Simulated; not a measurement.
# RaSi (CsCl type): from the first guess to the electronic structure

Aim: bring RaSi (CsCl type) to zero pressure, then compute its bands, density of states and charges. This structure was made by substitution into a known type, so it needn't be the compound's stable form.

Method: DFT PBE, scalar-relativistic, plane waves, PAW.

3 further runs of the same task are left out: 3 that didn't finish.

### Step 1. Starting point

Symmetry: Pm-3m, No. 221, cubic system. Conventional cell: a = 4.445 Å, b = 4.445 Å, c = 4.445 Å, α = 90.00°, β = 90.00°, γ = 90.00°. Ra (site symmetry m-3m) is surrounded by 8 Si at 3.85 Å. Si (site symmetry m-3m) is surrounded by 8 Ra at 3.85 Å.

As a file:

```
Ra Si
1.0
     4.44472    0.00000    0.00000
     0.00000    4.44472    0.00000
     0.00000    0.00000    4.44472
Ra Si
1 1
Cartesian
  0.0000 0.0000 0.0000
  2.2224 2.2224 2.2224
```

### Step 2. At the starting volume (PBE, 4×4×4 mesh)

The input, input.yaml:

```yaml
crystal:
  lattice:
    - [4.4447229456, 0.0, 0.0]
    - [0.0, 4.4447229456, 0.0]
    - [0.0, 0.0, 4.4447229456]
  atoms:
    - { symbol: Ra, position: [0.0, 0.0, 0.0] }
    - { symbol: Si, position: [0.5, 0.5, 0.5] }
basis:
  ecutwfc: 600
  ecutrho_ratio: 5
kpoints:
  mp_grid: { grid: [4, 4, 4] }
hamiltonian:
  xc: pbe
scf:
  occupations: { method: gaussian, width: 0.05 }
output:
  forces: true
  stress: true
  eigenvalues: true
```

On the command line:

```console
> dft run input.yaml --threads 2 --pin off --max-ram 3072MiB --backend cpu --events-out ev --progress --plain --runs-dir out
```

Output, shortened:

```text
Warning: RAYON_NUM_THREADS=2 ignored (pool sized by the plan → 2); use --threads N
[...]
Pseudopotentials: kind: paw
Pseudopotential: Ra, paw, valence charge 20, recommended cutoff 540 eV (normal), Ra.paw
Pseudopotential: Si, paw, valence charge 4, recommended cutoff 420 eV (normal), Si.paw
Functional definition: PBE
[...]
Crystal: 2 atoms, lattice volume = 87.808 Å³
Basis set: ecut = 600 eV, 2945 PW (Γ), exchange–correlation on 80×80×80 points (8 copies of the dense FFT grid, shifted against one another)
Bands: 16, of which v1, the nominal top of the filled ones, is band 12 counted from 1 (11 counted from 0)
Symmetry: 48 space group operations
Space group: Pm-3m (ITA 221), of the structure as read, at distance tolerance 4.4e-5 Å
k-points: 10 of 64
[...]
SCF iter   1: F=—  HF=-15993.504853 eV  |F-HF|=—  |Δ(HF+E_count)|=         —  Δρ=1.07e-2  dr2=1.17e-1  ethr=3.10e-3  ⟨swp⟩=7.1  Hψ=1023  notcnv=0
[...]
SCF iter   6: F=-15993.517098 eV  HF=-15993.517098 eV  |F-HF|=1.98e-8  |Δ(HF+E_count)|=   4.46e-7  Δρ=7.93e-6  dr2=3.04e-8  ethr=4.17e-10  ⟨swp⟩=8.8  Hψ=931  notcnv=0
[...]
SCF converged after 6 iterations
Free energy (F): -15993.517098 eV
[...]
E sigma→0 (E₀):  -15993.513800 eV
Entropy (-TS):   -0.006595 eV (-3.298 meV/atom)
Fermi energy:    6.413516 eV
[...]
--- Forces (eV/Å), atoms counted from 1 ---
  atom   1  Ra    -0.00000000    -0.00000000    -0.00000000
  atom   2  Si     0.00000000     0.00000000     0.00000000
[...]
--- Stress (GPa, compression-positive) ---
       -4.252795       0.000000       0.000000
        0.000000      -4.252795       0.000000
        0.000000       0.000000      -4.252795
  P = ⅓ Tr σ = -4.2528 GPa (-42.528 kbar)
--- Band table (eV; the first three rows and the last of 10) ---
  k-point 0: bands = ["-57.5325", "-57.5325", "-57.5270", "-57.5270", "-57.5270", "-23.4861", "-5.0397", "-5.0397", "-5.0397", "-0.3956", "7.5178", "7.5178", "7.5178", "7.6902", "7.6902", "8.6589"]
[...]
```

It took 1.8 s on 2 threads of an Arm CPU, shared host; peak memory 0.45 GiB.

This gives: volume 43.904 Å³/atom, pressure -4.25 GPa, a metal on this mesh.

### Step 3. Next volume: 42.659 Å³/atom (PBE, 4×4×4 mesh)

Edit input.yaml of step 2 so:

```diff
@@ -2,5 +2,5 @@
   lattice:
-    - [4.4447229456, 0.0, 0.0]
-    - [0.0, 4.4447229456, 0.0]
-    - [0.0, 0.0, 4.4447229456]
+    - [4.4023140501, 0.0, 0.0]
+    - [0.0, 4.4023140501, 0.0]
+    - [0.0, 0.0, 4.4023140501]
   atoms:
```

On the command line:

```console
> dft run input.yaml --threads 2 --pin off --max-ram 3072MiB --backend cpu --events-out ev --progress --plain --runs-dir out
```

Output, shortened:

```text
Warning: RAYON_NUM_THREADS=2 ignored (pool sized by the plan → 2); use --threads N
[...]
Pseudopotentials: kind: paw
Pseudopotential: Ra, paw, valence charge 20, recommended cutoff 540 eV (normal), Ra.paw
Pseudopotential: Si, paw, valence charge 4, recommended cutoff 420 eV (normal), Si.paw
Functional definition: PBE
[...]
Crystal: 2 atoms, lattice volume = 85.318 Å³
Basis set: ecut = 600 eV, 2897 PW (Γ), exchange–correlation on 80×80×80 points (8 copies of the dense FFT grid, shifted against one another)
Bands: 16, of which v1, the nominal top of the filled ones, is band 12 counted from 1 (11 counted from 0)
Symmetry: 48 space group operations
Space group: Pm-3m (ITA 221), of the structure as read, at distance tolerance 4.4e-5 Å
k-points: 10 of 64
[...]
SCF iter   1: F=—  HF=-15993.569532 eV  |F-HF|=—  |Δ(HF+E_count)|=         —  Δρ=1.09e-2  dr2=1.15e-1  ethr=3.10e-3  ⟨swp⟩=7.3  Hψ=1029  notcnv=0
[...]
SCF iter   6: F=-15993.580890 eV  HF=-15993.580890 eV  |F-HF|=6.23e-9  |Δ(HF+E_count)|=   4.82e-7  Δρ=7.37e-6  dr2=2.49e-8  ethr=4.17e-10  ⟨swp⟩=9.0  Hψ=936  notcnv=0
[...]
SCF converged after 6 iterations
Free energy (F): -15993.580890 eV
[...]
E sigma→0 (E₀):  -15993.577583 eV
Entropy (-TS):   -0.006615 eV (-3.307 meV/atom)
Fermi energy:    6.682470 eV
[...]
--- Forces (eV/Å), atoms counted from 1 ---
  atom   1  Ra    -0.00000000     0.00000000    -0.00000000
  atom   2  Si     0.00000000     0.00000000     0.00000000
[...]
--- Stress (GPa, compression-positive) ---
       -3.948492      -0.000000       0.000000
        0.000000      -3.948492      -0.000000
        0.000000      -0.000000      -3.948492
  P = ⅓ Tr σ = -3.9485 GPa (-39.485 kbar)
--- Band table (eV; the first three rows and the last of 10) ---
  k-point 0: bands = ["-57.1913", "-57.1913", "-57.1855", "-57.1855", "-57.1855", "-23.1538", "-4.7040", "-4.7040", "-4.7040", "-0.1849", "7.8207", "7.8207", "7.8207", "7.9311", "7.9311", "9.1014"]
[...]
```

Wall time 1.3 s (2 threads of an Arm CPU, shared host); peak memory 0.44 GiB.

Result: volume 42.659 Å³/atom, pressure -3.95 GPa, a metal on this mesh.

### Step 4. Next volume: 40.526 Å³/atom (PBE, 4×4×4 mesh)

Edit input.yaml of step 3 so:

```diff
@@ -2,5 +2,5 @@
   lattice:
-    - [4.4023140501, 0.0, 0.0]
-    - [0.0, 4.4023140501, 0.0]
-    - [0.0, 0.0, 4.4023140501]
+    - [4.3276841403, 0.0, 0.0]
+    - [0.0, 4.3276841403, 0.0]
+    - [0.0, 0.0, 4.3276841403]
   atoms:
```

On the command line:

```console
> dft run input.yaml --threads 2 --pin off --max-ram 3072MiB --backend cpu --events-out ev --progress --plain --runs-dir out
```

Output, shortened:

```text
Warning: RAYON_NUM_THREADS=2 ignored (pool sized by the plan → 2); use --threads N
[...]
Pseudopotentials: kind: paw
Pseudopotential: Ra, paw, valence charge 20, recommended cutoff 540 eV (normal), Ra.paw
Pseudopotential: Si, paw, valence charge 4, recommended cutoff 420 eV (normal), Si.paw
Functional definition: PBE
[...]
Crystal: 2 atoms, lattice volume = 81.053 Å³
Basis set: ecut = 600 eV, 2721 PW (Γ), exchange–correlation on 80×80×80 points (8 copies of the dense FFT grid, shifted against one another)
Bands: 16, of which v1, the nominal top of the filled ones, is band 12 counted from 1 (11 counted from 0)
Symmetry: 48 space group operations
Space group: Pm-3m (ITA 221), of the structure as read, at distance tolerance 4.3e-5 Å
k-points: 10 of 64
[...]
SCF iter   1: F=—  HF=-15993.667315 eV  |F-HF|=—  |Δ(HF+E_count)|=         —  Δρ=1.10e-2  dr2=1.10e-1  ethr=3.10e-3  ⟨swp⟩=7.0  Hψ=1009  notcnv=0
[...]
SCF iter   6: F=-15993.677493 eV  HF=-15993.677493 eV  |F-HF|=3.16e-9  |Δ(HF+E_count)|=   4.45e-7  Δρ=4.04e-6  dr2=1.68e-8  ethr=4.17e-10  ⟨swp⟩=9.1  Hψ=923  notcnv=0
[...]
SCF converged after 6 iterations
Free energy (F): -15993.677493 eV
[...]
E sigma→0 (E₀):  -15993.674393 eV
Entropy (-TS):   -0.006201 eV (-3.101 meV/atom)
Fermi energy:    7.186590 eV
[...]
--- Forces (eV/Å), atoms counted from 1 ---
  atom   1  Ra     0.00000000     0.00000000    -0.00000000
  atom   2  Si     0.00000000     0.00000000     0.00000000
[...]
--- Stress (GPa, compression-positive) ---
       -3.271275       0.000000       0.000000
        0.000000      -3.271275      -0.000000
        0.000000       0.000000      -3.271275
  P = ⅓ Tr σ = -3.2713 GPa (-32.713 kbar)
--- Band table (eV; the first three rows and the last of 10) ---
  k-point 0: bands = ["-56.5657", "-56.5657", "-56.5594", "-56.5594", "-56.5594", "-22.5462", "-4.0884", "-4.0884", "-4.0884", "0.2056", "8.3741", "8.3741", "8.3848", "8.3848", "8.3848", "9.9288"]
[...]
```

Run time: 1.2 s. Hardware: 2 threads of an Arm CPU, shared host; peak memory 0.44 GiB.

In short: volume 40.526 Å³/atom, pressure -3.27 GPa, no gap.

### Step 5. Volume 38.500 Å³/atom (PBE, 4×4×4 mesh)

Edit input.yaml of step 4 so:

```diff
@@ -2,5 +2,5 @@
   lattice:
-    - [4.3276841403, 0.0, 0.0]
-    - [0.0, 4.3276841403, 0.0]
-    - [0.0, 0.0, 4.3276841403]
+    - [4.2543193886, 0.0, 0.0]
+    - [0.0, 4.2543193886, 0.0]
+    - [0.0, 0.0, 4.2543193886]
   atoms:
```

On the command line:

```console
> dft run input.yaml --threads 2 --pin off --max-ram 3072MiB --backend cpu --events-out ev --progress --plain --runs-dir out
```

Output, shortened:

```text
Warning: RAYON_NUM_THREADS=2 ignored (pool sized by the plan → 2); use --threads N
[...]
Pseudopotentials: kind: paw
Pseudopotential: Ra, paw, valence charge 20, recommended cutoff 540 eV (normal), Ra.paw
Pseudopotential: Si, paw, valence charge 4, recommended cutoff 420 eV (normal), Si.paw
Functional definition: PBE
[...]
Crystal: 2 atoms, lattice volume = 77.000 Å³
Basis set: ecut = 600 eV, 2553 PW (Γ), exchange–correlation on 80×80×80 points (8 copies of the dense FFT grid, shifted against one another)
Bands: 16, of which v1, the nominal top of the filled ones, is band 12 counted from 1 (11 counted from 0)
Symmetry: 48 space group operations
Space group: Pm-3m (ITA 221), of the structure as read, at distance tolerance 4.3e-5 Å
k-points: 10 of 64
[...]
SCF iter   1: F=—  HF=-15993.740202 eV  |F-HF|=—  |Δ(HF+E_count)|=         —  Δρ=1.12e-2  dr2=1.06e-1  ethr=3.10e-3  ⟨swp⟩=7.1  Hψ=1011  notcnv=0
[...]
SCF iter   6: F=-15993.749629 eV  HF=-15993.749629 eV  |F-HF|=3.53e-9  |Δ(HF+E_count)|=   3.98e-7  Δρ=5.46e-6  dr2=1.90e-8  ethr=4.17e-10  ⟨swp⟩=9.1  Hψ=958  notcnv=0
[...]
SCF converged after 6 iterations
Free energy (F): -15993.749629 eV
[...]
E sigma→0 (E₀):  -15993.746947 eV
Entropy (-TS):   -0.005364 eV (-2.682 meV/atom)
Fermi energy:    7.725542 eV
[...]
--- Forces (eV/Å), atoms counted from 1 ---
  atom   1  Ra     0.00000000    -0.00000000    -0.00000000
  atom   2  Si     0.00000000     0.00000000    -0.00000000
[...]
--- Stress (GPa, compression-positive) ---
       -2.385730      -0.000000       0.000000
       -0.000000      -2.385730      -0.000000
       -0.000000       0.000000      -2.385730
  P = ⅓ Tr σ = -2.3857 GPa (-23.857 kbar)
--- Band table (eV; the first three rows and the last of 10) ---
  k-point 0: bands = ["-55.9168", "-55.9168", "-55.9099", "-55.9099", "-55.9099", "-21.9185", "-3.4503", "-3.4503", "-3.4503", "0.6161", "8.8346", "8.8346", "8.9805", "8.9805", "8.9805", "10.8074"]
[...]
```

Wall time 1.1 s (2 threads of an Arm CPU, shared host); peak memory 0.43 GiB.

Read off: volume 38.500 Å³/atom, pressure -2.39 GPa, metallic.

### Step 6. Stepping to 36.575 Å³/atom (PBE, 4×4×4 mesh)

Edit input.yaml of step 5 so:

```diff
@@ -2,5 +2,5 @@
   lattice:
-    - [4.2543193886, 0.0, 0.0]
-    - [0.0, 4.2543193886, 0.0]
-    - [0.0, 0.0, 4.2543193886]
+    - [4.1821983476, 0.0, 0.0]
+    - [0.0, 4.1821983476, 0.0]
+    - [0.0, 0.0, 4.1821983476]
   atoms:
```

On the command line:

```console
> dft run input.yaml --threads 2 --pin off --max-ram 3072MiB --backend cpu --events-out ev --progress --plain --runs-dir out
```

Output, shortened:

```text
Warning: RAYON_NUM_THREADS=2 ignored (pool sized by the plan → 2); use --threads N
[...]
Pseudopotentials: kind: paw
Pseudopotential: Ra, paw, valence charge 20, recommended cutoff 540 eV (normal), Ra.paw
Pseudopotential: Si, paw, valence charge 4, recommended cutoff 420 eV (normal), Si.paw
Functional definition: PBE
[...]
Crystal: 2 atoms, lattice volume = 73.150 Å³
Basis set: ecut = 600 eV, 2469 PW (Γ), exchange–correlation on 80×80×80 points (8 copies of the dense FFT grid, shifted against one another)
Bands: 16, of which v1, the nominal top of the filled ones, is band 12 counted from 1 (11 counted from 0)
Symmetry: 48 space group operations
Space group: Pm-3m (ITA 221), of the structure as read, at distance tolerance 4.2e-5 Å
k-points: 10 of 64
[...]
SCF iter   1: F=—  HF=-15993.785108 eV  |F-HF|=—  |Δ(HF+E_count)|=         —  Δρ=1.14e-2  dr2=9.99e-2  ethr=3.10e-3  ⟨swp⟩=7.1  Hψ=1009  notcnv=0
[...]
SCF iter   6: F=-15993.793867 eV  HF=-15993.793867 eV  |F-HF|=1.16e-8  |Δ(HF+E_count)|=   4.24e-7  Δρ=9.02e-6  dr2=2.91e-8  ethr=4.17e-10  ⟨swp⟩=9.4  Hψ=996  notcnv=0
[...]
SCF converged after 6 iterations
Free energy (F): -15993.793867 eV
[...]
E sigma→0 (E₀):  -15993.791426 eV
Entropy (-TS):   -0.004884 eV (-2.442 meV/atom)
Fermi energy:    8.302559 eV
[...]
--- Forces (eV/Å), atoms counted from 1 ---
  atom   1  Ra    -0.00000000     0.00000000    -0.00000000
  atom   2  Si     0.00000000     0.00000000     0.00000000
[...]
--- Stress (GPa, compression-positive) ---
       -1.238628      -0.000000       0.000000
       -0.000000      -1.238628       0.000000
        0.000000      -0.000000      -1.238628
  P = ⅓ Tr σ = -1.2386 GPa (-12.386 kbar)
--- Band table (eV; the first three rows and the last of 10) ---
  k-point 0: bands = ["-55.2427", "-55.2427", "-55.2354", "-55.2354", "-55.2354", "-21.2697", "-2.7885", "-2.7885", "-2.7885", "1.0484", "9.3136", "9.3136", "9.6096", "9.6096", "9.6096", "11.7393"]
[...]
```

It took 1.2 s on 2 threads of an Arm CPU, shared host; peak memory 0.42 GiB.

This gives: volume 36.575 Å³/atom, pressure -1.24 GPa, no gap.

### Step 7. Stepping to 34.978 Å³/atom (PBE, 4×4×4 mesh)

Edit input.yaml of step 6 so:

```diff
@@ -2,5 +2,5 @@
   lattice:
-    - [4.1821983476, 0.0, 0.0]
-    - [0.0, 4.1821983476, 0.0]
-    - [0.0, 0.0, 4.1821983476]
+    - [4.1204065899, 0.0, 0.0]
+    - [0.0, 4.1204065899, 0.0]
+    - [0.0, 0.0, 4.1204065899]
   atoms:
```

On the command line:

```console
> dft run input.yaml --threads 2 --pin off --max-ram 3072MiB --backend cpu --events-out ev --progress --plain --runs-dir out
```

Output, shortened:

```text
Warning: RAYON_NUM_THREADS=2 ignored (pool sized by the plan → 2); use --threads N
[...]
Pseudopotentials: kind: paw
Pseudopotential: Ra, paw, valence charge 20, recommended cutoff 540 eV (normal), Ra.paw
Pseudopotential: Si, paw, valence charge 4, recommended cutoff 420 eV (normal), Si.paw
Functional definition: PBE
[...]
Crystal: 2 atoms, lattice volume = 69.955 Å³
Basis set: ecut = 600 eV, 2325 PW (Γ), exchange–correlation on 80×80×80 points (8 copies of the dense FFT grid, shifted against one another)
Bands: 16, of which v1, the nominal top of the filled ones, is band 12 counted from 1 (11 counted from 0)
Symmetry: 48 space group operations
Space group: Pm-3m (ITA 221), of the structure as read, at distance tolerance 4.1e-5 Å
k-points: 10 of 64
[...]
SCF iter   1: F=—  HF=-15993.798534 eV  |F-HF|=—  |Δ(HF+E_count)|=         —  Δρ=1.16e-2  dr2=9.46e-2  ethr=3.10e-3  ⟨swp⟩=6.7  Hψ=985  notcnv=0
[...]
SCF iter   6: F=-15993.806657 eV  HF=-15993.806657 eV  |F-HF|=1.42e-8  |Δ(HF+E_count)|=   6.75e-7  Δρ=9.07e-6  dr2=5.25e-8  ethr=4.17e-10  ⟨swp⟩=9.3  Hψ=953  notcnv=0
[...]
SCF converged after 6 iterations
Free energy (F): -15993.806657 eV
[...]
E sigma→0 (E₀):  -15993.804246 eV
Entropy (-TS):   -0.004823 eV (-2.412 meV/atom)
Fermi energy:    8.835993 eV
[...]
--- Forces (eV/Å), atoms counted from 1 ---
  atom   1  Ra    -0.00000000     0.00000000     0.00000000
  atom   2  Si     0.00000000     0.00000000     0.00000000
[...]
--- Stress (GPa, compression-positive) ---
        0.005539      -0.000000       0.000000
        0.000000       0.005539      -0.000000
        0.000000       0.000000       0.005539
  P = ⅓ Tr σ = 0.0055 GPa (0.055 kbar)
--- Band table (eV; the first three rows and the last of 10) ---
  k-point 0: bands = ["-54.6349", "-54.6349", "-54.6271", "-54.6271", "-54.6271", "-20.6877", "-2.1925", "-2.1925", "-2.1925", "1.4441", "9.7463", "9.7463", "10.1862", "10.1862", "10.1862", "12.5964"]
[...]
```

Wall time 1.1 s (2 threads of an Arm CPU, shared host); peak memory 0.41 GiB.

In short: volume 34.978 Å³/atom, pressure 0.01 GPa, no gap.

### Step 8. The same volume on a finer mesh

Edit input.yaml of step 7 so:

```diff
@@ -12,3 +12,3 @@
 kpoints:
-  mp_grid: { grid: [4, 4, 4] }
+  mp_grid: { grid: [8, 8, 8] }
 hamiltonian:
```

On the command line:

```console
> dft run input.yaml --threads 2 --pin off --max-ram 3072MiB --backend cpu --events-out ev --progress --plain --runs-dir out
```

Output, shortened:

```text
Warning: RAYON_NUM_THREADS=2 ignored (pool sized by the plan → 2); use --threads N
[...]
Pseudopotentials: kind: paw
Pseudopotential: Ra, paw, valence charge 20, recommended cutoff 540 eV (normal), Ra.paw
Pseudopotential: Si, paw, valence charge 4, recommended cutoff 420 eV (normal), Si.paw
Functional definition: PBE
[...]
Crystal: 2 atoms, lattice volume = 69.955 Å³
Basis set: ecut = 600 eV, 2325 PW (Γ), exchange–correlation on 80×80×80 points (8 copies of the dense FFT grid, shifted against one another)
Bands: 16, of which v1, the nominal top of the filled ones, is band 12 counted from 1 (11 counted from 0)
Symmetry: 48 space group operations
Space group: Pm-3m (ITA 221), of the structure as read, at distance tolerance 4.1e-5 Å
k-points: 35 of 512
[...]
SCF iter   1: F=—  HF=-15993.722771 eV  |F-HF|=—  |Δ(HF+E_count)|=         —  Δρ=1.14e-2  dr2=9.09e-2  ethr=3.10e-3  ⟨swp⟩=7.1  Hψ=3554  notcnv=0
[...]
SCF iter   6: F=-15993.732155 eV  HF=-15993.732155 eV  |F-HF|=1.93e-8  |Δ(HF+E_count)|=   8.16e-7  Δρ=9.08e-6  dr2=5.07e-8  ethr=4.17e-10  ⟨swp⟩=8.9  Hψ=3329  notcnv=0
[...]
SCF converged after 6 iterations
Free energy (F): -15993.732155 eV
[...]
E sigma→0 (E₀):  -15993.731103 eV
Entropy (-TS):   -0.002104 eV (-1.052 meV/atom)
Fermi energy:    9.031355 eV
[...]
--- Forces (eV/Å), atoms counted from 1 ---
  atom   1  Ra    -0.00000000    -0.00000000     0.00000000
  atom   2  Si    -0.00000000     0.00000000     0.00000000
[...]
--- Stress (GPa, compression-positive) ---
        0.043039      -0.000000       0.000000
        0.000000       0.043039       0.000000
        0.000000       0.000000       0.043039
  P = ⅓ Tr σ = 0.0430 GPa (0.430 kbar)
--- Band table (eV; the first three rows and the last of 35) ---
  k-point 0: bands = ["-54.6410", "-54.6410", "-54.6331", "-54.6331", "-54.6331", "-20.6906", "-2.1948", "-2.1948", "-2.1948", "1.4509", "9.7469", "9.7469", "10.1923", "10.1923", "10.1923", "12.6008"]
[...]
```

Run time: 2.5 s. Hardware: 2 threads of an Arm CPU, shared host; peak memory 0.47 GiB.

This gives: volume 34.978 Å³/atom, pressure 0.04 GPa, a metal on this mesh.

### Step 9. Next volume: 35.118 Å³/atom

Edit input.yaml of step 8 so:

```diff
@@ -2,5 +2,5 @@
   lattice:
-    - [4.1204065899, 0.0, 0.0]
-    - [0.0, 4.1204065899, 0.0]
-    - [0.0, 0.0, 4.1204065899]
+    - [4.1258931564, 0.0, 0.0]
+    - [0.0, 4.1258931564, 0.0]
+    - [0.0, 0.0, 4.1258931564]
   atoms:
```

On the command line:

```console
> dft run input.yaml --threads 2 --pin off --max-ram 3072MiB --backend cpu --events-out ev --progress --plain --runs-dir out
```

Output, shortened:

```text
Warning: RAYON_NUM_THREADS=2 ignored (pool sized by the plan → 2); use --threads N
[...]
Pseudopotentials: kind: paw
Pseudopotential: Ra, paw, valence charge 20, recommended cutoff 540 eV (normal), Ra.paw
Pseudopotential: Si, paw, valence charge 4, recommended cutoff 420 eV (normal), Si.paw
Functional definition: PBE
[...]
Crystal: 2 atoms, lattice volume = 70.235 Å³
Basis set: ecut = 600 eV, 2325 PW (Γ), exchange–correlation on 80×80×80 points (8 copies of the dense FFT grid, shifted against one another)
Bands: 16, of which v1, the nominal top of the filled ones, is band 12 counted from 1 (11 counted from 0)
Symmetry: 48 space group operations
Space group: Pm-3m (ITA 221), of the structure as read, at distance tolerance 4.1e-5 Å
k-points: 35 of 512
[...]
SCF iter   1: F=—  HF=-15993.722663 eV  |F-HF|=—  |Δ(HF+E_count)|=         —  Δρ=1.14e-2  dr2=9.13e-2  ethr=3.10e-3  ⟨swp⟩=7.1  Hψ=3556  notcnv=0
[...]
SCF iter   6: F=-15993.732131 eV  HF=-15993.732131 eV  |F-HF|=1.90e-8  |Δ(HF+E_count)|=   8.34e-7  Δρ=9.21e-6  dr2=5.42e-8  ethr=4.17e-10  ⟨swp⟩=8.9  Hψ=3334  notcnv=0
[...]
SCF converged after 6 iterations
Free energy (F): -15993.732131 eV
[...]
E sigma→0 (E₀):  -15993.731110 eV
Entropy (-TS):   -0.002041 eV (-1.021 meV/atom)
Fermi energy:    8.985597 eV
[...]
--- Forces (eV/Å), atoms counted from 1 ---
  atom   1  Ra    -0.00000000     0.00000000    -0.00000000
  atom   2  Si    -0.00000000     0.00000000     0.00000000
[...]
--- Stress (GPa, compression-positive) ---
       -0.069238       0.000000       0.000000
        0.000000      -0.069238       0.000000
        0.000000       0.000000      -0.069238
  P = ⅓ Tr σ = -0.0692 GPa (-0.692 kbar)
--- Band table (eV; the first three rows and the last of 35) ---
  k-point 0: bands = ["-54.6960", "-54.6960", "-54.6882", "-54.6882", "-54.6882", "-20.7433", "-2.2489", "-2.2489", "-2.2489", "1.4150", "9.7075", "9.7075", "10.1398", "10.1398", "10.1398", "12.5225"]
[...]
```

Wall time 2.4 s (2 threads of an Arm CPU, shared host); peak memory 0.47 GiB.

Result: volume 35.118 Å³/atom, pressure -0.07 GPa, a metal on this mesh.

[end of part 1 of 2]
